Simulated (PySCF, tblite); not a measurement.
# C₅H₁₂BP: geometry, infrared bands and NMR shifts

Aim: predict the infrared bands and NMR shifts of C₅H₁₂BP (`[BH3-][P+]1(CC=C)CC1`).

Computed with tblite 0.8.0 and PySCF 2.14.0, with density-fitted response routines of our own, on a single molecule in the gas phase. Atoms are numbered from 0 throughout.

### Step 1. Starting geometry

19 atoms, charge 0, multiplicity 1; geometry from: force field or distance geometry start.

Bonds of the start (Å): B0–P1 1.88, P1–C2 1.80, C2–C3 1.47, C3–C4 1.34, P1–C5 1.79, C5–C6 1.53, C6–P1 1.81, B0–H7 1.19, B0–H8 1.19, B0–H9 1.19, C2–H10 1.13, C2–H11 1.11, C3–H12 1.10, C4–H13 1.10, C4–H14 1.09, C5–H15 1.12, C5–H16 1.08, C6–H17 1.13, C6–H18 1.12.

### Step 2. Geometry optimisation with GFN2-xTB

The job: settings as JSON, then the geometry in Å.

```
{"job": {"kind": "relax", "xc": "GFN2-xTB", "basis": "xTB"}, "charge": 0, "multiplicity": 1}
B     -1.437900     1.915400     0.984400
P     -0.643000     0.397600     0.215500
C      1.065800     0.611800    -0.302500
C      1.797500    -0.638700    -0.549500
C      2.897600    -0.893100     0.181000
C     -1.746200    -0.720200    -0.635300
C     -1.235300    -1.238300     0.706700
H     -2.311800     1.558800     1.705000
H     -1.816200     2.607400     0.099700
H     -0.639200     2.461300     1.673600
H      1.111600     1.298700    -1.203400
H      1.572400     1.169700     0.517700
H      1.465300    -1.389800    -1.278400
H      3.426400    -1.837000    -0.030600
H      3.276500    -0.195500     0.927600
H     -2.825700    -0.433500    -0.675700
H     -1.383700    -1.310800    -1.469800
H     -0.537000    -2.120900     0.675200
H     -2.046700    -1.233900     1.481400
```

The run is started by

```console
$ OMP_NUM_THREADS=1 python probes_run.py task.json out
```

The driver reads the jobs from task.json and runs them one after another.

Standard output:

```text
step      E/eV     max force
  0    -557.40871    1.969
  1    -557.61237    1.341
  2    -557.70479    0.812
  3    -557.76242    0.680
  4    -557.80580    0.398
  5    -557.82929    0.323
  6    -557.84440    0.260
  7    -557.85610    0.228
  8    -557.86803    0.254
  9    -557.88013    0.321
 10    -557.89241    0.245
 11    -557.90264    0.229
 12    -557.91063    0.184
 13    -557.91886    0.261
 14    -557.92970    0.315
 15    -557.94107    0.295
 16    -557.94911    0.187
 17    -557.95428    0.133
 18    -557.95830    0.169
 19    -557.96189    0.184
 20    -557.96512    0.126
 21    -557.96751    0.119
 22    -557.96959    0.116
 23    -557.97218    0.141
 24    -557.97558    0.139
 25    -557.97940    0.143
 26    -557.98308    0.144
 27    -557.98658    0.165
 28    -557.99004    0.173
 29    -557.99322    0.132
 30    -557.99588    0.131
 31    -557.99813    0.116
 32    -558.00026    0.160
 33    -558.00219    0.130
 34    -558.00351    0.092
 35    -558.00430    0.074
 36    -558.00503    0.089
 37    -558.00598    0.109
 38    -558.00700    0.086
 39    -558.00775    0.062
 40    -558.00823    0.053
 41    -558.00865    0.062
 42    -558.00919    0.078
 43    -558.00984    0.069
 44    -558.01049    0.052
 45    -558.01112    0.056
 46    -558.01185    0.061
 47    -558.01277    0.072
 48    -558.01380    0.084
 49    -558.01474    0.083
 50    -558.01555    0.068
 51    -558.01638    0.072
 52    -558.01730    0.066
 53    -558.01819    0.066
 54    -558.01898    0.062
 55    -558.01973    0.058
 56    -558.02050    0.071
 57    -558.02133    0.059
 58    -558.02227    0.058
 59    -558.02327    0.057
 60    -558.02418    0.064
 61    -558.02490    0.059
 62    -558.02540    0.057
 63    -558.02575    0.059
 64    -558.02611    0.042
 65    -558.02669    0.043
 66    -558.02699    0.053
 67    -558.02739    0.053
 68    -558.02772    0.041
 69    -558.02802    0.025
 70    -558.02820    0.028
 71    -558.02836    0.026
 72    -558.02851    0.029
 73    -558.02864    0.026
 74    -558.02876    0.025
 75    -558.02890    0.029
 76    -558.02910    0.030
 77    -558.02940    0.037
 78    -558.02971    0.030
 79    -558.02987    0.023
 80    -558.02996    0.023
 81    -558.03007    0.028
 82    -558.03020    0.029
 83    -558.03030    0.021
 84    -558.03036    0.018
 85    -558.03041    0.018
 86    -558.03045    0.018
 87    -558.03051    0.019
 88    -558.03057    0.017
 89    -558.03061    0.016
 90    -558.03065    0.017
 91    -558.03069    0.023
 92    -558.03077    0.022
 93    -558.03087    0.020
 94    -558.03097    0.025
 95    -558.03109    0.026
 96    -558.03127    0.033
 97    -558.03154    0.038
 98    -558.03187    0.048
 99    -558.03219    0.052
100    -558.03251    0.049
101    -558.03276    0.044
102    -558.03299    0.036
103    -558.03312    0.041
104    -558.03319    0.018
105    -558.03326    0.019
106    -558.03336    0.017
107    -558.03343    0.016
108    -558.03349    0.012
109    -558.03351    0.012
110    -558.03355    0.014
111    -558.03358    0.013
112    -558.03363    0.014
113    -558.03368    0.016
114    -558.03374    0.022
115    -558.03383    0.035
116    -558.03398    0.046
117    -558.03413    0.055
118    -558.03441    0.033
119    -558.03469    0.034
120    -558.03491    0.044
121    -558.03532    0.057
122    -558.03598    0.081
123    -558.03670    0.086
124    -558.03831    0.059
125    -558.03897    0.061
126    -558.03941    0.067
127    -558.03979    0.041
128    -558.04008    0.048
129    -558.04031    0.040
130    -558.04047    0.030
131    -558.04062    0.022
132    -558.04075    0.027
133    -558.04084    0.022
134    -558.04095    0.016
135    -558.04101    0.013
136    -558.04104    0.013
137    -558.04109    0.016
138    -558.04116    0.021
139    -558.04125    0.026
140    -558.04136    0.033
141    -558.04149    0.042
142    -558.04165    0.039
143    -558.04183    0.030
144    -558.04202    0.032
145    -558.04221    0.035
146    -558.04242    0.053
147    -558.04270    0.051
148    -558.04306    0.045
149    -558.04340    0.038
150    -558.04372    0.047
151    -558.04398    0.062
152    -558.04428    0.049
153    -558.04446    0.027
154    -558.04459    0.023
155    -558.04470    0.026
156    -558.04482    0.027
157    -558.04494    0.025
158    -558.04502    0.017
159    -558.04507    0.017
160    -558.04511    0.017
161    -558.04515    0.016
162    -558.04520    0.016
163    -558.04525    0.017
164    -558.04530    0.016
165    -558.04534    0.013
166    -558.04538    0.013
167    -558.04542    0.012
168    -558.04546    0.016
169    -558.04552    0.017
170    -558.04561    0.025
171    -558.04572    0.028
172    -558.04585    0.026
173    -558.04599    0.031
174    -558.04615    0.038
175    -558.04633    0.048
176    -558.04641    0.034
177    -558.04656    0.023
178    -558.04664    0.024
179    -558.04670    0.023
180    -558.04676    0.025
181    -558.04682    0.026
182    -558.04689    0.024
183    -558.04695    0.024
184    -558.04702    0.020
185    -558.04709    0.026
186    -558.04717    0.024
187    -558.04723    0.014
188    -558.04727    0.013
189    -558.04731    0.013
190    -558.04735    0.016
191    -558.04738    0.012
192    -558.04740    0.008
```

Relaxation path: (not every step is listed)

| step | energy from step 0 (eV) | largest force (eV/Å) |
| --- | --- | --- |
| 0 | 0.0000 | 1.9695 |
| 1 | -0.2037 | 1.3410 |
| 2 | -0.2961 | 0.8122 |
| 3 | -0.3537 | 0.6798 |
| 4 | -0.3971 | 0.3984 |
| 5 | -0.4206 | 0.3232 |
| 6 | -0.4357 | 0.2605 |
| 7 | -0.4474 | 0.2276 |
| 8 | -0.4593 | 0.2539 |
| 25 | -0.5707 | 0.1428 |
| 42 | -0.6005 | 0.0780 |
| 59 | -0.6146 | 0.0571 |
| 76 | -0.6204 | 0.0305 |
| 93 | -0.6222 | 0.0200 |
| 110 | -0.6248 | 0.0145 |
| 127 | -0.6311 | 0.0410 |
| 144 | -0.6333 | 0.0323 |
| 161 | -0.6364 | 0.0164 |
| 178 | -0.6379 | 0.0244 |
| 187 | -0.6385 | 0.0136 |
| 188 | -0.6386 | 0.0132 |
| 189 | -0.6386 | 0.0131 |
| 190 | -0.6386 | 0.0157 |
| 191 | -0.6387 | 0.0120 |
| 192 | -0.6387 | 0.0081 |

Distances of close pairs at the start and the end, largest changes first:

| bond | before (Å) | after (Å) | change (Å) |
| --- | --- | --- | --- |
| B0–P1 | 1.878 | 1.950 | +0.072 |
| P1–C2 | 1.798 | 1.870 | +0.071 |
| C6–H17 | 1.126 | 1.082 | -0.044 |
| C6–H18 | 1.122 | 1.082 | -0.040 |
| C2–H10 | 1.134 | 1.094 | -0.040 |
| P1–C5 | 1.786 | 1.824 | +0.037 |
| C5–H15 | 1.118 | 1.082 | -0.036 |
| C4–H13 | 1.102 | 1.077 | -0.026 |

The final coordinates are the input of the step that follows.

### Step 3. Vibrational analysis with GFN2-xTB

The job: settings as JSON, then the geometry in Å.

```
{"job": {"kind": "ir", "xc": "GFN2-xTB", "basis": "xTB"}, "charge": 0, "multiplicity": 1}
B     -1.754141     2.147927     0.830302
P     -0.669076     0.608125     0.328024
C      1.125770     0.744092    -0.178343
C      1.688518    -0.481348    -0.801350
C      2.422050    -1.370412    -0.153327
C     -1.318874    -0.937460    -0.389277
C     -0.844269    -1.051910     1.054521
H     -2.790017     1.649844     1.133056
H     -1.800453     2.824114    -0.145359
H     -1.166151     2.650984     1.732155
H      1.173570     1.593353    -0.865726
H      1.668283     1.011003     0.733185
H      1.456689    -0.626764    -1.848342
H      2.808383    -2.252030    -0.635449
H      2.678729    -1.242662     0.885989
H     -2.387142    -0.974153    -0.556657
H     -0.745963    -1.461946    -1.140665
H      0.048726    -1.638248     1.227613
H     -1.604434    -1.183260     1.812517
```

Standard output:

```text
mode    cm-1     km/mol
  1      31.7      3.86
  2      87.7      2.90
  3      97.4      1.30
  4     111.4      1.96
  5     137.7      0.19
  6     210.1      0.39
  7     238.5      0.08
  8     278.5      0.89
  9     409.8      1.54
 10     455.9      1.95
 11     603.1     29.24
 12     702.8      8.87
 13     709.0      3.11
 14     724.7     12.19
 15     732.6     21.37
 16     773.6     11.76
 17     788.1      7.44
 18     789.7     13.54
 19     834.1     11.25
 20     881.1     47.67
 21     896.5     16.63
 22     956.8     26.35
 23    1002.8      0.18
 24    1017.5      7.08
 25    1029.3     11.67
 26    1049.5     38.81
 27    1070.4    220.72
 28    1108.8     27.47
 29    1134.4      0.16
 30    1171.3     17.61
 31    1190.5     18.71
 32    1194.1     23.42
 33    1212.0     31.96
 34    1288.0      4.59
 35    1381.3      0.99
 36    1403.5      2.30
 37    1408.8      1.35
 38    1435.1      2.87
 39    1699.1     19.53
 40    2462.3    147.19
 41    2465.4    175.92
 42    2471.6    162.21
 43    2941.5     10.68
 44    2949.7     10.04
 45    3044.9      3.42
 46    3053.6      4.93
 47    3056.8     25.81
 48    3062.7      1.07
 49    3077.4     16.77
 50    3097.9     17.91
 51    3128.6     39.23
```

Which atoms move in the most intense modes:

```csv
cm⁻¹,km/mol,atoms
881,47.7,"H17 22 %, H16 22 %, H18 16 %, H15 14 %"
1050,38.8,"H10 32 %, H12 13 %, C2 13 %, H11 12 %"
1070,220.7,"H7 29 %, H9 27 %, H8 27 %, B0 14 %"
1212,32.0,"H8 44 %, H9 41 %"
2462,147.2,H7 92 %
2465,175.9,"H9 70 %, H8 19 %"
2472,162.2,"H8 74 %, H9 21 %"
3129,39.2,"H13 70 %, H14 19 %"
```

### Step 4. NMR shieldings: PBE0/pcSseg-1

Same as in step 3 but for these lines:

```diff
@@ -1,2 +1,2 @@
-{"job": {"kind": "ir", "xc": "GFN2-xTB", "basis": "xTB"}, "charge": 0, "multiplicity": 1}
+{"job": {"kind": "nmr", "xc": "PBE0", "basis": "pcSseg-1"}, "charge": 0, "multiplicity": 1}
 B     -1.754141     2.147927     0.830302
```

With the program's defaults for keys left out, this is: GIAO PBE0/pcSseg-1 NMR shielding, non-relativistic, gas phase.

Standard output:

```text
coarse grid: 15584 points
cycle   1  E = -563.3269047688  dE =  7.428e-01  |g| = 4.752e-01  |ddm| = 3.793e+00
cycle   2  E = -563.3322169642  dE = -5.312e-03  |g| = 4.709e-01  |ddm| = 1.033e+00
cycle   3  E = -563.3950014227  dE = -6.278e-02  |g| = 7.189e-02  |ddm| = 5.279e-01
cycle   4  E = -563.3962881321  dE = -1.287e-03  |g| = 3.010e-02  |ddm| = 1.193e-01
cycle   5  E = -563.3965263463  dE = -2.382e-04  |g| = 8.729e-03  |ddm| = 2.983e-02
cycle   6  E = -563.3965454196  dE = -1.907e-05  |g| = 2.042e-03  |ddm| = 1.017e-02
cycle   7  E = -563.3965464006  dE = -9.810e-07  |g| = 6.276e-04  |ddm| = 2.077e-03
final grid: 143640 points
cycle   8  E = -563.4403061786  dE = -4.917e-05  |g| = 8.932e-03  |ddm| = 3.578e-02
cycle   9  E = -563.4403013888  dE =  4.790e-06  |g| = 1.006e-02  |ddm| = 1.568e-02
cycle  10  E = -563.4403272254  dE = -2.584e-05  |g| = 1.188e-03  |ddm| = 9.219e-03
cycle  11  E = -563.4403276552  dE = -4.299e-07  |g| = 2.142e-04  |ddm| = 1.731e-03
cycle  12  E = -563.4403276667  dE = -1.146e-08  |g| = 7.809e-05  |ddm| = 2.820e-04
cycle  13  E = -563.4403276683  dE = -1.583e-09  |g| = 1.823e-05  |ddm| = 9.943e-05
cycle  14  E = -563.4403276684  dE = -8.993e-11  |g| = 6.139e-06  |ddm| = 2.486e-05
converged SCF energy = -563.4403276684

GIAO shielding tensors (ppm)
atom      isotropic    diamagn.    paramagn.     s11        s22        s33       span
  0 B      147.939     188.882     -40.943    136.365    143.320    164.132     27.767
  1 P      497.135     968.678    -471.543    309.081    338.440    843.886    534.805
  2 C      156.546     254.237     -97.691    134.023    153.911    181.704     47.681
  3 C       49.860     257.928    -208.068    -71.676     55.614    165.643    237.319
  4 C       59.159     254.852    -195.693    -55.748     74.106    159.119    214.866
  5 C      182.474     258.453     -75.978    155.896    185.754    205.773     49.877
  6 C      184.266     259.500     -75.234    160.042    183.866    208.892     48.850
  7 H       31.292      29.547       1.745     26.662     29.211     38.003     11.340
  8 H       30.405      29.065       1.340     26.417     29.019     35.781      9.364
  9 H       30.405      29.070       1.335     26.444     28.970     35.802      9.358
 10 H       29.097      31.870      -2.773     24.145     27.929     35.218     11.073
 11 H       29.356      32.640      -3.285     24.899     27.599     35.569     10.670
 12 H       26.012      32.509      -6.497     23.094     25.643     29.299      6.205
 13 H       26.224      29.272      -3.048     22.784     25.420     30.467      7.683
 14 H       26.431      31.849      -5.419     21.626     25.748     31.918     10.292
 15 H       30.821      32.105      -1.284     24.873     26.264     41.325     16.452
 16 H       30.647      33.947      -3.300     23.869     29.105     38.968     15.099
 17 H       30.709      34.424      -3.715     24.047     28.764     39.316     15.270
 18 H       30.741      32.231      -1.490     24.824     26.311     41.087     16.263
```

Run time: 25 s. Hardware: 1 thread of Arm Neoverse V2, shared host; peak memory 0.85 GiB.

The references, computed at this level on geometries of the same kind, shield at (ppm): 1H TMS 31.72, 13C TMS 186.9, 31P H3PO4 318.4, 11B BF3·OEt2 100.1. Their shielding less the atom's gives the shift. The references are single molecules in the gas phase, so shifts against H2O, NH3, PH3, H3PO4 or CFCl3 are not on the usual liquid scales and can be off by tens of ppm. Atoms listed in one row are averaged.

```
     atoms                                        environment  σ (ppm)  δ (ppm)  δ scaled to CDCl3
        C3                                          alkene CH     49.9    137.1              131.9
        C4                               terminal =CH2 carbon     59.2    127.8              122.8
        C2                        allylic sp3 CH2 bonded to P    156.5     30.4               27.7
    C5, C6                         three-membered-ring carbon    183.4      3.6                1.6
       H12                           hydrogen on an alkene CH    26.01     5.70               5.48
       H13                 hydrogen on a terminal =CH2 carbon    26.22     5.49               5.28
       H14                 hydrogen on a terminal =CH2 carbon    26.43     5.29               5.09
  H10, H11         hydrogen on an allylic sp3 CH2 bonded to P    29.23     2.49               2.45
  H16, H17           hydrogen on a three-membered-ring carbon    30.68     1.04               1.08
H7, H8, H9                    hydrogen on a boron bonded to P    30.70     1.02                  –
  H15, H18           hydrogen on a three-membered-ring carbon    30.78     0.94               0.99
        B0                             boron bonded to P, 3 H    147.9    -47.9                  –
        P1  phosphorus bonded to 3 C, B, in a 3-membered ring    497.1   -178.8                  –
```

The scaled column applies a straight-line fit of computed shieldings to shifts measured in CDCl3 (root-mean-square error 0.16 ppm for H, 1.9 ppm for C).

Charges from the same density, by scheme (e):

| atoms | Mulliken | IAO | Hirshfeld | ESP fit |
| --- | --- | --- | --- | --- |
| B0 | -0.14 | -0.64 | -0.15 | -0.35 |
| P1 | 0.30 | 0.93 | 0.35 | 0.40 |
| C2 | -0.35 | -0.45 | -0.09 | -0.36 |
| C3 | -0.25 | -0.13 | -0.03 | -0.10 |
| C4 | -0.14 | -0.32 | -0.09 | -0.43 |
| C5, C6 | -0.36 | -0.45 | -0.11 | -0.30 |

Mayer bond orders: B0–P1 0.79, P1–C2 0.92, C2–C3 1.04, C3–C4 1.95, P1–C5 0.96, C5–C6 0.93, C6–P1 0.94.

Ring of atoms P1, C5, C6: NICS(0) -36.2, NICS(1) -9.8, NICS(1)zz -22.5 ppm (means of both faces).

In rings of three or four atoms NICS is ruled by the nearby σ bonds, so it says little on aromaticity.

### Step 5. Results

| quantity | value |
| --- | --- |
| strongest single infrared mode (GFN2-xTB) | 1070 cm⁻¹, 221 km/mol |
| zero-point energy (GFN2-xTB) | 95.9 kcal/mol |
| 13C shifts against TMS (PBE0/pcSseg-1, means over atoms taken as alike) | 137.1, 127.8, 30.4, 3.6 ppm |
| 1H shifts against TMS (PBE0/pcSseg-1, means over atoms taken as alike) | 5.70, 5.49, 5.29, 2.49, 1.04, 1.02, 0.94 ppm |
| 11B shifts against BF3·OEt2 (PBE0/pcSseg-1) | -47.9 ppm |
| 31P shifts against H3PO4 (PBE0/pcSseg-1) | -178.8 ppm |

Relaxing lowered the energy by 0.639 eV in 192 steps; the close pair that moved most is B0–P1, from 1.878 to 1.950 Å. No mode is imaginary among the 51: a minimum at this level. The strongest single mode, at 1070 cm⁻¹, moves mainly H7, H9 and H8. GFN2-xTB is a fitted tight-binding method: band positions and strengths are rough. Its intensities can rank the bands wrongly. The most deshielded carbon is C3 (alkene CH), at 137.1 ppm: an sp2 carbon of a C=C bond. H12 (hydrogen on an alkene CH) lies farthest downfield among hydrogen, at 5.70 ppm; attached to an sp2 carbon and in the plane of the double bond. At PBE0/pcSseg-1: Shielding is most anisotropic at P1 (span 535 ppm, paramagnetic term -472 ppm).
